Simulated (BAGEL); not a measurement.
# C3H5Si− (SMILES C#CC[SiH2-]): HF/3-21G (density fitting with qzvpp-jkfit)

What is the energy change on altering one bond length of C3H5Si− at HF/3-21G (density fitting with qzvpp-jkfit)? 

The results are computed with BAGEL 1.2.2.

3 further runs of the same task are left out: 1 that didn't finish, 2 set aside as unsound or not needed. Runs told in other sessions of the task aren't counted.

## (1) Starting point

C3H5Si−: 9 atoms, total charge -1, spin state singlet. As SMILES, `C#CC[SiH2-]`. Geometry: relaxed at GFN2-xTB. This is one conformer, not always the lowest.

Bond lengths: C1–C2 1.202 Å, C2–C3 1.423 Å, C3–Si4 1.943 Å, C1–H5 1.051 Å, C3–H6 1.097 Å, C3–H7 1.100 Å, Si4–H8 1.494 Å, Si4–H9 1.485 Å. Some angles: C1–C2–C3 177.8°, C2–C3–Si4 111.6°, C2–C1–H5 176.9°, C2–C3–H6 109.6°, C2–C3–H7 109.0°, Si4–C3–H6 107.6°, Si4–C3–H7 111.5°, C3–Si4–H8 98.4°, C3–Si4–H9 100.7°, H6–C3–H7 107.6°.

## (2) The energy at HF/3-21G (density fitting with qzvpp-jkfit)

input.json reads:

```json
{ "bagel": [

{
  "title": "molecule",
  "basis": "3-21g",
  "df_basis": "qzvpp-jkfit",
  "angstrom": "true",
  "geometry": [
    { "atom": "C", "xyz": [   -0.356920,    1.729970,   -1.411100 ] },
    { "atom": "C", "xyz": [    0.111590,    0.815270,   -0.787730 ] },
    { "atom": "C", "xyz": [    0.635400,   -0.252570,   -0.006590 ] },
    { "atom": "Si", "xyz": [   -0.779990,   -1.377550,    0.705870 ] },
    { "atom": "H", "xyz": [   -0.812720,    2.498540,   -1.964970 ] },
    { "atom": "H", "xyz": [    1.277610,   -0.884700,   -0.632340 ] },
    { "atom": "H", "xyz": [    1.261580,    0.164970,    0.796260 ] },
    { "atom": "H", "xyz": [    0.052250,   -2.237020,    1.600740 ] },
    { "atom": "H", "xyz": [   -1.388790,   -0.456890,    1.699870 ] }
  ]
},
{ "title": "hf", "charge": -1 },
{ "title": "print", "file": "orbitals.molden", "orbitals": "true" }

]}
```

The run is started by

```sh
$ BAGEL_NUM_THREADS=1 BAGEL input.json > input.out
```

What it wrote:

```text
* using 1 threads per process

  ===============================================================
  ===============================================================

  *** Geometry ***

  { "atom" : "C", "xyz" : [     -0.674481,      3.269170,     -2.666593 ] },
  { "atom" : "C", "xyz" : [      0.210875,      1.540637,     -1.488594 ] },
  { "atom" : "C", "xyz" : [      1.200732,     -0.477288,     -0.012453 ] },
  { "atom" : "Si", "xyz" : [     -1.473967,     -2.603192,      1.333901 ] },
  { "atom" : "H", "xyz" : [     -1.535818,      4.721556,     -3.713255 ] },
  { "atom" : "H", "xyz" : [      2.414333,     -1.671841,     -1.194949 ] },
  { "atom" : "H", "xyz" : [      2.384041,      0.311748,      1.504713 ] },
  { "atom" : "H", "xyz" : [      0.098738,     -4.227355,      3.024960 ] },
  { "atom" : "H", "xyz" : [     -2.624433,     -0.863397,      3.212289 ] },

  Number of auxiliary basis functions:      443

  Since a DF basis is specified, we compute 2- and 3-index integrals:
    o Being stored without compression. Storage requirement is 0.009 GB

  Number of basis functions:       50
  Number of electrons      :       37

    * METHOD: MOLECULE                             0.14

  *** RHF ***

  === Nuclear Repulsion ===
   127.8812250205

      * DIIS with orbital gradients will be used.

  === RHF iteration (3-21g) ===
      0       -403.09123719          0.01645521           0.03
      1       -403.16139978          0.00423676           0.03
      2       -403.16696880          0.00175271           0.03
      3       -403.16769772          0.00065075           0.03
      4       -403.16780246          0.00012166           0.03
      5       -403.16781126          0.00003525           0.03
      6       -403.16781218          0.00001598           0.03
      7       -403.16781237          0.00000673           0.03
      8       -403.16781242          0.00000275           0.03
      9       -403.16781242          0.00000112           0.03
     10       -403.16781243          0.00000038           0.03
     11       -403.16781243          0.00000015           0.03
     12       -403.16781243          0.00000005           0.03
     13       -403.16781243          0.00000002           0.03
     14       -403.16781243          0.00000001           0.03
    * SCF iteration converged.

    * Permanent dipole moment:
           (   -1.161328,    -1.636384,     0.757589) a.u.

    * METHOD: HF                                   0.49

    * METHOD: PRINT                                0.01

  ===============================================================
```

It took 0.76 s on 1 thread of Arm Neoverse V1, shared host.

## (3) The distorted shape

job.json reads:

```json
{ "bagel": [

{
  "title": "molecule",
  "basis": "3-21g",
  "df_basis": "qzvpp-jkfit",
  "angstrom": "true",
  "geometry": [
    { "atom": "C", "xyz": [      -0.052535,       1.269663,      -1.908075 ] },
    { "atom": "C", "xyz": [       0.415975,       0.354963,      -1.284705 ] },
    { "atom": "C", "xyz": [       0.939785,      -0.712877,      -0.503565 ] },
    { "atom": "Si", "xyz": [      -0.475605,      -1.837857,       0.208895 ] },
    { "atom": "H", "xyz": [      -0.508335,       2.038233,      -2.461945 ] },
    { "atom": "H", "xyz": [       1.581995,      -1.345007,      -1.129315 ] },
    { "atom": "H", "xyz": [       1.565965,      -0.295337,       0.299285 ] },
    { "atom": "H", "xyz": [       0.356635,      -2.697327,       1.103765 ] },
    { "atom": "H", "xyz": [      -1.388790,      -0.456890,       1.699870 ] }
  ]
},

{ "title": "hf", "charge": -1 },

{ "title": "print", "file": "orbitals.molden", "orbitals": "true" }

]}
```

The run is started by

```sh
$ BAGEL_NUM_THREADS=1 BAGEL job.json > job.out
```

What it wrote:

```text
* using 1 threads per process

  ===============================================================
  ===============================================================

  *** Geometry ***

  { "atom" : "C", "xyz" : [     -0.099277,      2.399315,     -3.605739 ] },
  { "atom" : "C", "xyz" : [      0.786079,      0.670783,     -2.427741 ] },
  { "atom" : "C", "xyz" : [      1.775936,     -1.347142,     -0.951600 ] },
  { "atom" : "Si", "xyz" : [     -0.898763,     -3.473046,      0.394754 ] },
  { "atom" : "H", "xyz" : [     -0.960614,      3.851702,     -4.652402 ] },
  { "atom" : "H", "xyz" : [      2.989537,     -2.541695,     -2.134096 ] },
  { "atom" : "H", "xyz" : [      2.959245,     -0.558106,      0.565567 ] },
  { "atom" : "H", "xyz" : [      0.673942,     -5.097209,      2.085814 ] },
  { "atom" : "H", "xyz" : [     -2.624433,     -0.863397,      3.212289 ] },

  Number of auxiliary basis functions:      443

  Since a DF basis is specified, we compute 2- and 3-index integrals:
    o Being stored without compression. Storage requirement is 0.009 GB

  Number of basis functions:       50
  Number of electrons      :       37

    * METHOD: MOLECULE                             0.14

  *** RHF ***

  === Nuclear Repulsion ===
   125.7450043969

      * DIIS with orbital gradients will be used.

  === RHF iteration (3-21g) ===
      0       -403.04565722          0.01627560           0.03
      1       -403.11538064          0.00416775           0.03
      2       -403.12126724          0.00152164           0.03
      3       -403.12204986          0.00055077           0.03
      4       -403.12214562          0.00015994           0.03
      5       -403.12216912          0.00004647           0.03
      6       -403.12217141          0.00001839           0.03
      7       -403.12217168          0.00000591           0.03
      8       -403.12217172          0.00000196           0.03
      9       -403.12217172          0.00000102           0.03
     10       -403.12217172          0.00000049           0.03
     11       -403.12217172          0.00000020           0.03
     12       -403.12217172          0.00000010           0.03
     13       -403.12217172          0.00000003           0.03
     14       -403.12217172          0.00000001           0.03
     15       -403.12217172          0.00000001           0.03
    * SCF iteration converged.

    * Permanent dipole moment:
           (   -1.658703,    -1.052281,     1.541809) a.u.

    * METHOD: HF                                   0.51

    * METHOD: PRINT                                0.01

  ===============================================================
```

Run time: 0.78 s. Hardware: 1 thread of Arm Neoverse V1, shared host.

## (4) Outcome

Level: HF/3-21G (density fitting with qzvpp-jkfit).

| quantity | value |
| --- | --- |
| first shape: total energy | -403.16781 Eh |
| first shape: HOMO energy | -1.23 eV |
| first shape: LUMO energy | 10.16 eV |
| first shape: HOMO–LUMO gap (to an unbound level, set by the basis) | 11.39 eV |
| distorted shape: total energy | -403.12217 Eh |
| distorted shape: HOMO energy | -1.82 eV |
| distorted shape: LUMO energy | 8.74 eV |
| distorted shape: HOMO–LUMO gap (to an unbound level, set by the basis) | 10.56 eV |
| energy change with the Si4–H9 bond stretched from 1.485 to 2.228 Å | 1.242 eV |

What this shows: With the Si4–H9 bond stretched from 1.485 to 2.228 Å the energy rises by 1.24 eV (29 kcal/mol). The first shape isn't relaxed at this level, so the change isn't measured from a minimum.
